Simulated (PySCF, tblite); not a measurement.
**C3H11BFP: geometry, infrared bands and NMR shifts**

What infrared bands and NMR shifts should C3H11BFP (`CC(C)[B@@H-](F)[PH3+]`) show?

The runs use tblite 0.8.0 and PySCF 2.14.0, with density-fitted response routines of our own; the level of theory stands in each step. All values are computed, except where a source is named. Atoms are numbered from 0 throughout.

## Step 1: Starting geometry

17 atoms, charge 0, multiplicity 1; geometry from: force field or distance geometry start.

Bonds of the start (Å): C0–C1 1.49, C1–C2 1.51, C1–B3 1.60, B3–F4 1.47, B3–P5 1.87, C0–H6 1.13, C0–H7 1.10, C0–H8 1.11, C1–H9 1.11, C2–H10 1.10, C2–H11 1.11, C2–H12 1.12, B3–H13 1.19, P5–H14 1.40, P5–H15 1.41, P5–H16 1.41.

## Step 2: Optimising the geometry with GFN2-xTB

What the job is given:

```
{"job": {"kind": "relax", "xc": "GFN2-xTB", "basis": "xTB"}, "charge": 0, "multiplicity": 1}
C     -0.561600     1.534100     0.010200
C     -0.802200     0.135700     0.477700
C     -1.438600    -0.720000    -0.590500
B      0.548900    -0.606200     0.901100
F      0.327000    -2.054800     0.975700
P      1.937000    -0.325800    -0.327100
H     -1.466000     2.151900     0.273700
H      0.314100     2.033800     0.461900
H     -0.436200     1.575400    -1.095700
H     -1.425700     0.181900     1.398300
H     -0.663300    -0.901200    -1.353200
H     -2.323800    -0.212000    -1.037200
H     -1.704500    -1.711100    -0.151100
H      0.852800    -0.275700     2.002300
H      1.584200    -0.983900    -1.511000
H      3.132800    -0.846900     0.195700
H      2.118300     1.036900    -0.640500
```

Run with:

```bash
$ OMP_NUM_THREADS=1 python probes_run.py task.json out
```

The driver reads the jobs from task.json and runs them one after another.

**Question.** This job is followed by: GFN2-xTB harmonic vibrations, gas phase; GIAO PBE0/pcSseg-1 NMR shielding, non-relativistic, gas phase. Predict these results of the whole session: strongest single infrared mode (GFN2-xTB); zero-point energy (GFN2-xTB); 13C shifts against TMS (PBE0/pcSseg-1); 1H shifts against TMS (PBE0/pcSseg-1, means over atoms taken as alike); 11B shifts against BF3·OEt2 (PBE0/pcSseg-1); 19F shifts against CFCl3 (PBE0/pcSseg-1); 31P shifts against H3PO4 (PBE0/pcSseg-1).

The runs gave:

| quantity | value |
| --- | --- |
| strongest single infrared mode (GFN2-xTB) | 885 cm⁻¹, 204 km/mol |
| zero-point energy (GFN2-xTB) | 84.0 kcal/mol |
| 13C shifts against TMS (PBE0/pcSseg-1) | 25.3, 21.8, 21.2 ppm |
| 1H shifts against TMS (PBE0/pcSseg-1, means over atoms taken as alike) | 4.36, 3.17, 1.07, 0.98, 0.73 ppm |
| 11B shifts against BF3·OEt2 (PBE0/pcSseg-1) | 7.4 ppm |
| 19F shifts against CFCl3 (PBE0/pcSseg-1) | -185.5 ppm |
| 31P shifts against H3PO4 (PBE0/pcSseg-1) | -210.5 ppm |

In words: Relaxing lowered the energy by 0.815 eV in 150 steps; the close pair that moved most is B3–P5, from 1.875 to 2.054 Å. All 45 modes are real, so the xTB geometry is a minimum. The strongest single mode, at 885 cm⁻¹, moves mainly H13. GFN2-xTB is a fitted tight-binding method: band positions and strengths are rough. Its intensities can rank the bands wrongly. At PBE0/pcSseg-1: The widest tensor belongs to F4: span 244 ppm, with a paramagnetic part of -114 ppm.

Wall-clock with 17 atoms in the input: PBE0/pcSseg-1 NMR shielding in PySCF, 37 s, on one thread of Arm Neoverse V1. Time covers all that its run computed. The hosts were shared with other jobs.
